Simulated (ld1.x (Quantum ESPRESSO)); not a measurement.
# Pseudopotential generation for chlorine: TM, PBE

Aim: build the potential from the settings below, then test how well it stands in for the atom: other configurations, scattering, ghost states and the plane-wave cutoff that it needs.

Program: ld1.x (Quantum ESPRESSO) 7.5. Reference atom: PBE, scalar-relativistic, spherical and spin-unpolarised. All values are calculated.

### Step 1. Settings

The settings as typed:

```json
{
  "element": "chlorine (Cl, Z = 17)",
  "type": "norm-conserving Troullier–Martins (Kleinman–Bylander form)",
  "frozen core": "[Ne]",
  "valence charge": "7",
  "reference configuration": "3s2 3p5",
  "partial waves": "3p (bound): rc 0.95 bohr; 3d channel at 0.35 Ry: rc 1.00 bohr; 3s (bound): rc 1.00 bohr",
  "local potential": "the s channel",
  "core correction": "a·sin(br)/r model core inside 0.60 bohr"
}
```

### Step 2. Generation

The input, Cl.in:

```
 &input
   title='Cl', zed=17., rel=1, dft='PBE', iswitch=3,
   config='[Ne] 3s2 3p5 3d-2',
   nld=3, rlderiv=1.10, eminld=-4.0, emaxld=5.0, deld=0.02
 /
 &inputp
   pseudotype=2, tm=.true., lloc=0,
   nlcc=.true., rcore=0.60,
   file_pseudopw='Cl.UPF', file_wfcaegen='ae.wfc', file_wfcncgen='nc.wfc', file_beta='beta', file_chi='chi'
 /
3
3P  2  1   5.00   0.00  0.95  0.95  0.0
3D  3  2  -2.00   0.35  1.00  1.00  0.0
3S  1  0   2.00   0.00  1.00  1.00  0.0
 &test
   configts(1)='3s2 3p5'
 /
```

On the command line:

```bash
$ ld1.x < Cl.in > Cl.out
```

Output in Cl.out (without the banner and most projector matrices):

```text
     Program LD1 v.7.5
     --------------------------- All-electron run ----------------------------

     Cl
     scalar relativistic calculation

     atomic number is 17.00
     dft =PBE   lsd =0 sic =0 latt =0  beta=0.20 tr2=1.0E-14
     Exchange-correlation= PBE
                           (   1   4   3   4   0   0   0)
     mesh =1157 r(mesh) = 101.16842 a.u. xmin = -7.00 dx = 0.01250
     1 Ry =  13.60569312 eV, c = 137.03599908

     n l     nl                  e(Ry)          e(Ha)          e(eV)
     1 0     1S 1( 2.00)      -202.2174      -101.1087     -2751.3077
     2 0     2S 1( 2.00)       -18.5729        -9.2865      -252.6974
     2 1     2P 1( 6.00)       -14.0845        -7.0423      -191.6299
     3 0     3S 1( 2.00)        -1.5208        -0.7604       -20.6920
     3 1     3P 1( 5.00)        -0.6317        -0.3159        -8.5952

     final scf error:  6.9E-15 reached in  29 iterations

     Etot =    -922.868208 Ry,    -461.434104 Ha,  -12556.261626 eV

     Ekin =     927.016870 Ry,     463.508435 Ha,   12612.707057 eV
     Encl =   -2200.751035 Ry,   -1100.375518 Ha,  -29942.743227 eV
     Eh   =     407.011500 Ry,     203.505750 Ha,    5537.673571 eV
     Exc  =     -56.145543 Ry,     -28.072771 Ha,    -763.899028 eV

     normalization and overlap integrals

     s(1S/1S) =  1.000000  <r> =   0.0910  <r2> =    0.0111  r(max) =   0.0596
     s(2S/2S) =  1.000000  <r> =   0.4442  <r2> =    0.2345  r(max) =   0.3603
     s(2P/2P) =  1.000000  <r> =   0.4069  <r2> =    0.2064  r(max) =   0.3025
     s(3S/3S) =  1.000000  <r> =   1.5356  <r2> =    2.7455  r(max) =   1.2895
     s(3P/3P) =  1.000000  <r> =   1.8437  <r2> =    4.1034  r(max) =   1.4252

     ------------------------ End of All-electron run ------------------------

     --------------------- Generating NC pseudopotential ---------------------

      Generating local pot.: lloc=0, matching radius rcloc =   1.0000

      Computing core charge for nlcc:

       r > 0.60 : true rho core
       r < 0.60 : rho core = a sin(br)/r    a=  23.13  b=   4.26

      Integrated core pseudo-charge :   4.72

      Wfc   3P  rcut= 0.943  Using Troullier-Martins method

      Wfc   3D  rcut= 0.992  Using Troullier-Martins method

     ------------------- End of pseudopotential generation -------------------

     [... the all-electron block is printed once more ...]


     Computing logarithmic derivative in   1.10302
     Computing logarithmic derivative in   1.10302
     Computing the partial wave expansion
       no projector for channel:   0
     R is outside the sphere for l=    1 j= 0.00
     R is outside the sphere for l=    2 j= 0.00

     ---------------------- Testing the pseudopotential ----------------------

     Cl
     scalar relativistic calculation

     atomic number is 17.00   valence charge is  7.00
     dft =PBE   lsd =0 sic =0 latt =0  beta=0.20 tr2=1.0E-14
     mesh =1157 r(mesh) = 101.16842 xmin = -7.00 dx = 0.01250

     n l     nl             e AE (Ry)        e PS (Ry)    De AE-PS (Ry)
     1 0     3S   1( 2.00)       -1.52083       -1.52082       -0.00001
     2 1     3P   1( 5.00)       -0.63174       -0.63169       -0.00005

     eps = 7.2E-15  iter = 23

     Etot =    -922.868208 Ry,    -461.434104 Ha,  -12556.261626 eV
     Etotps =   -40.993828 Ry,     -20.496914 Ha,    -557.749444 eV

     Ekin =      12.209345 Ry,       6.104672 Ha,     166.116596 eV
     Encl =     -58.590104 Ry,     -29.295052 Ha,    -797.158973 eV
     Ehrt =      25.318521 Ry,      12.659260 Ha,     344.476025 eV
     Ecxc =     -17.277782 Ry,      -8.638891 Ha,    -235.076201 eV
     (Ecc =     -10.967895 Ry,      -5.483948 Ha,    -149.225816 eV)
     Epseu=      -2.653807 Ry,      -1.326904 Ha,     -36.106890 eV

     ---------------------- End of pseudopotential test ----------------------
```

It took 1.7 s on 1 thread of Intel Xeon 6975P-C, shared host. This counts the later configuration tests of the new file too.

Partial waves on a coarse radial grid (AE all-electron, PS pseudo):

| r (bohr) | 3s AE | 3s PS | 3p AE | 3p PS |
| --- | --- | --- | --- | --- |
| 0.050 | 0.2344 | 0.0417 | -0.0729 | 0.0102 |
| 0.100 | 0.0896 | 0.0824 | -0.1934 | 0.0389 |
| 0.150 | -0.1261 | 0.1209 | -0.2912 | 0.0812 |
| 0.200 | -0.3010 | 0.1563 | -0.3467 | 0.1297 |
| 0.250 | -0.4040 | 0.1880 | -0.3596 | 0.1766 |
| 0.300 | -0.4361 | 0.2156 | -0.3368 | 0.2156 |
| 0.350 | -0.4103 | 0.2396 | -0.2871 | 0.2434 |
| 0.400 | -0.3420 | 0.2607 | -0.2186 | 0.2602 |
| 0.450 | -0.2453 | 0.2807 | -0.1384 | 0.2690 |
| 0.500 | -0.1320 | 0.3013 | -0.0520 | 0.2745 |
| 0.550 | -0.0112 | 0.3247 | 0.0365 | 0.2812 |
| 0.600 | 0.1103 | 0.3534 | 0.1239 | 0.2931 |
| 0.650 | 0.2276 | 0.3892 | 0.2080 | 0.3134 |
| 0.700 | 0.3375 | 0.4336 | 0.2873 | 0.3440 |
| 0.750 | 0.4379 | 0.4870 | 0.3607 | 0.3853 |
| 0.800 | 0.5278 | 0.5478 | 0.4278 | 0.4353 |
| 0.850 | 0.6067 | 0.6124 | 0.4885 | 0.4897 |
| 0.900 | 0.6747 | 0.6756 | 0.5427 | 0.5427 |
| 0.950 | 0.7322 | 0.7322 | 0.5905 | 0.5905 |
| 1.000 | 0.7794 | 0.7794 | 0.6320 | 0.6320 |
| 1.050 | 0.8170 | 0.8170 | 0.6674 | 0.6674 |
| 1.100 | 0.8457 | 0.8457 | 0.6971 | 0.6971 |
| 1.150 | 0.8662 | 0.8662 | 0.7214 | 0.7214 |
| 1.200 | 0.8793 | 0.8793 | 0.7407 | 0.7407 |
| 1.250 | 0.8859 | 0.8859 | 0.7554 | 0.7554 |
| 1.300 | 0.8867 | 0.8867 | 0.7659 | 0.7659 |

### Step 3. Testing the new file in other configurations

The input, Cl.test.in:

```
 &input
   title='Cl', zed=17., rel=1, dft='PBE', iswitch=2,
   config='[Ne] 3s2 3p5 3d-2'
 /
 &test
   file_pseudo='Cl.UPF', nconf=8,
   configts(1)='3s2 3p5',
   configts(2)='3s2 3p4',
   configts(3)='3s2 3p3',
   configts(4)='3s2 3p2',
   configts(5)='3s2 3p4.5',
   configts(6)='3s2 3p1',
   configts(7)='3s1 3p5',
   configts(8)='3s2 3p5.3'
 /
```

On the command line:

```bash
$ ld1.x < Cl.test.in > Cl.test.out
```

Cl.test.out, the pseudopotential blocks:

```text
     ---------------------- Testing the pseudopotential ----------------------

     Cl
     scalar relativistic calculation

     atomic number is 17.00   valence charge is  7.00
     dft =PBE   lsd =0 sic =0 latt =0  beta=0.20 tr2=1.0E-14
     mesh =1157 r(mesh) = 101.16842 xmin = -7.00 dx = 0.01250

     n l     nl             e AE (Ry)        e PS (Ry)    De AE-PS (Ry)
     1 0     3S   1( 2.00)       -1.52083       -1.52082       -0.00001
     2 1     3P   1( 5.00)       -0.63174       -0.63169       -0.00005

     eps = 7.7E-15  iter = 23

     Etot =    -922.868208 Ry,    -461.434104 Ha,  -12556.261626 eV
     Etotps =   -40.993828 Ry,     -20.496914 Ha,    -557.749443 eV

     Ekin =      12.209345 Ry,       6.104672 Ha,     166.116597 eV
     Encl =     -58.590104 Ry,     -29.295052 Ha,    -797.158973 eV
     Ehrt =      25.318521 Ry,      12.659260 Ha,     344.476025 eV
     Ecxc =     -17.277782 Ry,      -8.638891 Ha,    -235.076201 eV
     (Ecc =     -10.967895 Ry,      -5.483948 Ha,    -149.225816 eV)
     Epseu=      -2.653807 Ry,      -1.326904 Ha,     -36.106890 eV

     ---------------------- End of pseudopotential test ----------------------

     ---------------------- Testing the pseudopotential ----------------------

     Cl
     [...]
     n l     nl             e AE (Ry)        e PS (Ry)    De AE-PS (Ry)
     1 0     3S   1( 2.00)       -2.35887       -2.35743       -0.00144
     2 1     3P   1( 4.00)       -1.42777       -1.42661       -0.00117

     eps = 8.0E-15  iter = 17

     Etot =    -921.848393 Ry,    -460.924196 Ha,  -12542.386340 eV
     Etotps =   -39.974437 Ry,     -19.987219 Ha,    -543.879926 eV
     dEtot_ae =       1.019815 Ry
     dEtot_ps =       1.019391 Ry,   Delta E=       0.000424 Ry

     [...]
     ---------------------- End of pseudopotential test ----------------------

     ---------------------- Testing the pseudopotential ----------------------

     Cl
     [...]
     n l     nl             e AE (Ry)        e PS (Ry)    De AE-PS (Ry)
     1 0     3S   1( 2.00)       -3.30131       -3.29714       -0.00417
     2 1     3P   1( 3.00)       -2.32879       -2.32529       -0.00349

     eps = 3.7E-15  iter = 12

     Etot =    -919.978069 Ry,    -459.989035 Ha,  -12516.939290 eV
     Etotps =   -38.106198 Ry,     -19.053099 Ha,    -518.461233 eV
     dEtot_ae =       2.890138 Ry
     dEtot_ps =       2.887630 Ry,   Delta E=       0.002508 Ry

     [...]
     ---------------------- End of pseudopotential test ----------------------

     ---------------------- Testing the pseudopotential ----------------------

     Cl
     [...]
     n l     nl             e AE (Ry)        e PS (Ry)    De AE-PS (Ry)
     1 0     3S   1( 2.00)       -4.32741       -4.31946       -0.00795  !
     2 1     3P   1( 2.00)       -3.31582       -3.30904       -0.00677  !

     eps = 6.5E-15  iter = 10

     Etot =    -917.162526 Ry,    -458.581263 Ha,  -12478.631870 eV
     Etotps =   -35.295541 Ry,     -17.647771 Ha,    -480.220303 eV
     dEtot_ae =       5.705682 Ry
     dEtot_ps =       5.698287 Ry,   Delta E=       0.007395 Ry

     [...]
     ---------------------- End of pseudopotential test ----------------------

     ---------------------- Testing the pseudopotential ----------------------

     Cl
     [...]
     n l     nl             e AE (Ry)        e PS (Ry)    De AE-PS (Ry)
     1 0     3S   1( 2.00)       -1.92498       -1.92441       -0.00057
     2 1     3P   1( 4.50)       -1.01498       -1.01452       -0.00046

     eps = 3.5E-15  iter = 23

     Etot =    -922.457888 Ry,    -461.228944 Ha,  -12550.678939 eV
     Etotps =   -40.583588 Ry,     -20.291794 Ha,    -552.167849 eV
     dEtot_ae =       0.410320 Ry
     dEtot_ps =       0.410240 Ry,   Delta E=       0.000080 Ry

     [...]
     ---------------------- End of pseudopotential test ----------------------

     ---------------------- Testing the pseudopotential ----------------------

     Cl
     [...]
     n l     nl             e AE (Ry)        e PS (Ry)    De AE-PS (Ry)
     1 0     3S   1( 2.00)       -5.42254       -5.41100       -0.01154  !
     2 1     3P   1( 1.00)       -4.37518       -4.36547       -0.00971  !

     eps = 1.1E-15  iter =  9

     Etot =    -913.322754 Ry,    -456.661377 Ha,  -12426.389114 eV
     Etotps =   -31.463882 Ry,     -15.731941 Ha,    -428.087928 eV
     dEtot_ae =       9.545454 Ry
     dEtot_ps =       9.529946 Ry,   Delta E=       0.015508 Ry

     [...]
     ---------------------- End of pseudopotential test ----------------------

     ---------------------- Testing the pseudopotential ----------------------

     Cl
     [...]
     n l     nl             e AE (Ry)        e PS (Ry)    De AE-PS (Ry)
     1 0     3S   1( 1.00)       -2.40591       -2.40388       -0.00203
     2 1     3P   1( 5.00)       -1.46886       -1.46732       -0.00154

     eps = 7.2E-15  iter = 16

     Etot =    -920.914288 Ry,    -460.457144 Ha,  -12529.677195 eV
     Etotps =   -39.040705 Ry,     -19.520352 Ha,    -531.175850 eV
     dEtot_ae =       1.953920 Ry
     dEtot_ps =       1.953123 Ry,   Delta E=       0.000797 Ry

     [...]
     ---------------------- End of pseudopotential test ----------------------

     ---------------------- Testing the pseudopotential ----------------------

     Cl
     [...]
     n l     nl             e AE (Ry)        e PS (Ry)    De AE-PS (Ry)
     1 0     3S   1( 2.00)       -1.29508       -1.29527        0.00019
     2 1     3P   1( 5.30)       -0.41816       -0.41825        0.00008

     eps = 7.7E-15  iter = 22

     Etot =    -923.025344 Ry,    -461.512672 Ha,  -12558.399577 eV
     Etotps =   -41.150988 Ry,     -20.575494 Ha,    -559.887715 eV
     dEtot_ae =      -0.157137 Ry
     dEtot_ps =      -0.157160 Ry,   Delta E=       0.000024 Ry

     [...]
     ---------------------- End of pseudopotential test ----------------------
```

Energies count from the reference configuration 3s2 3p5; the error is all-electron less pseudo.

```tsv
valence configuration	charge	ΔE all-electron (eV)	error AE − PS (meV)
3s2 3p4	+1	13.875	+5.8
3s2 3p3	+2	39.322	+34
3s2 3p2	+3	77.630	+101
3s2 3p4.5	+0.5	5.583	+1.1
3s2 3p1	+4	129.873	+211
3s1 3p5	+1	26.584	+11
3s2 3p5.3	-0.3	-2.138	+0.3
```

### Step 4. Does it scatter like the atom?

Taken from the files of the generation run. The phase is arctan(r·u′/u) with u = r·R, unwrapped, with energies in Ry. A pole is an energy at which the radial function vanishes at the test radius. The pseudo phase is shifted by a multiple of π to meet the all-electron one at the reference energy. Levels narrower than the energy grid can be missing from the poles. The last column is the largest difference on the grid between −1 and +1 Ry.

```tsv
channel	radius (bohr)	reference (Ry)	poles AE	poles PS	window around the reference with phases within 0.05 rad (Ry)	largest difference near zero (rad)
s	1.10	-1.52	none	none	below 0.7	0.053
p	1.10	-0.63	none	none	below 1.4	0.018
d	1.10	0.35	none	none	the whole range	0.001
```

Phases (rad) along the scan:

| E (Ry) | s AE | s PS | p AE | p PS |
| --- | --- | --- | --- | --- |
| -4.00 | 0.963 | 0.954 | 1.087 | 1.073 |
| -3.52 | 0.914 | 0.906 | 1.056 | 1.044 |
| -3.04 | 0.856 | 0.850 | 1.020 | 1.011 |
| -2.56 | 0.786 | 0.783 | 0.979 | 0.972 |
| -2.08 | 0.702 | 0.700 | 0.930 | 0.925 |
| -1.60 | 0.599 | 0.599 | 0.872 | 0.869 |
| -1.12 | 0.475 | 0.474 | 0.802 | 0.801 |
| -0.64 | 0.326 | 0.321 | 0.716 | 0.716 |
| -0.16 | 0.153 | 0.138 | 0.612 | 0.610 |
| 0.32 | -0.038 | -0.070 | 0.483 | 0.477 |
| 0.80 | -0.236 | -0.289 | 0.328 | 0.309 |
| 1.28 | -0.425 | -0.500 | 0.145 | 0.105 |
| 1.76 | -0.596 | -0.689 | -0.058 | -0.128 |
| 2.24 | -0.742 | -0.848 | -0.267 | -0.369 |
| 2.72 | -0.863 | -0.979 | -0.465 | -0.594 |
| 3.20 | -0.963 | -1.087 | -0.640 | -0.787 |
| 3.68 | -1.046 | -1.175 | -0.788 | -0.944 |
| 4.16 | -1.115 | -1.250 | -0.909 | -1.070 |
| 4.64 | -1.172 | -1.313 | -1.007 | -1.170 |

### Step 5. Cutoff and ghost test in a Bessel basis

This step uses the generator's waves and projectors in a separate script. Basis: spherical Bessel functions vanishing at 20 bohr, q² up to the cutoff; potential fixed at the reference.

All-electron valence levels (Ry): 3p -0.6317, 3s -1.5208. The lowest levels of each channel (Ry) by cutoff; the last column sums, over occupied levels, occupation times the distance from the level at 400 Ry. A positive value at high cutoff is not a bound level.

| cutoff (Ry) | p #1 | d #1 | s #1 | f #1 | Σ f·Δε (mRy) |
| --- | --- | --- | --- | --- | --- |
| 8 | -0.4789 | 0.0748 | -1.2972 | 0.1192 | 1210.3 |
| 18 | -0.4963 | 0.0747 | -1.4284 | 0.1192 | 860.9 |
| 35 | -0.5064 | 0.0746 | -1.4433 | 0.1192 | 780.3 |
| 55 | -0.5151 | 0.0746 | -1.4937 | 0.1192 | 636.3 |
| 90 | -0.5826 | 0.0745 | -1.5152 | 0.1192 | 255.9 |
| 140 | -0.6296 | 0.0745 | -1.5192 | 0.1192 | 12.7 |
| 160 | -0.6312 | 0.0745 | -1.5200 | 0.1192 | 3.3 |
| 230 | -0.6313 | 0.0745 | -1.5205 | 0.1192 | 2.1 |
| 300 | -0.6314 | 0.0745 | -1.5207 | 0.1192 | 0.7 |
| 400 | -0.6315 | 0.0745 | -1.5208 | 0.1192 | 0.0 |

The sum stays within 10 mRy from 160 Ry and within 1 mRy from 300 Ry. The sum leaves out empty levels, which can need more. Ghost test: no level below the all-electron spectrum of its channel (p, d, s, f tested).

### Step 6. What came out

| quantity | value |
| --- | --- |
| cutoffs for 10 and 1 mRy, occupied levels | 160 Ry and 300 Ry |
| bound ghosts | none found |
| largest test error (AE − PS) | +211 meV, for 3s2 3p1 |
| largest phase difference near zero energy, channels read | 0.053 rad |

**Reading.** The worst unpolarised test, 3s2 3p1, is off by 211 meV on 129.9 eV; by total energies transferability rates as fair for so large an energy. That test lies far up in energy; among those under 40 eV, nearer to bonding, the largest error is 34 meV. The potential is very hard: the looser tolerance needs 160 Ry. The Bessel-basis test finds no level below the valence levels. Near zero energy the largest phase difference among the channels read is 0.05 rad, in the s channel.
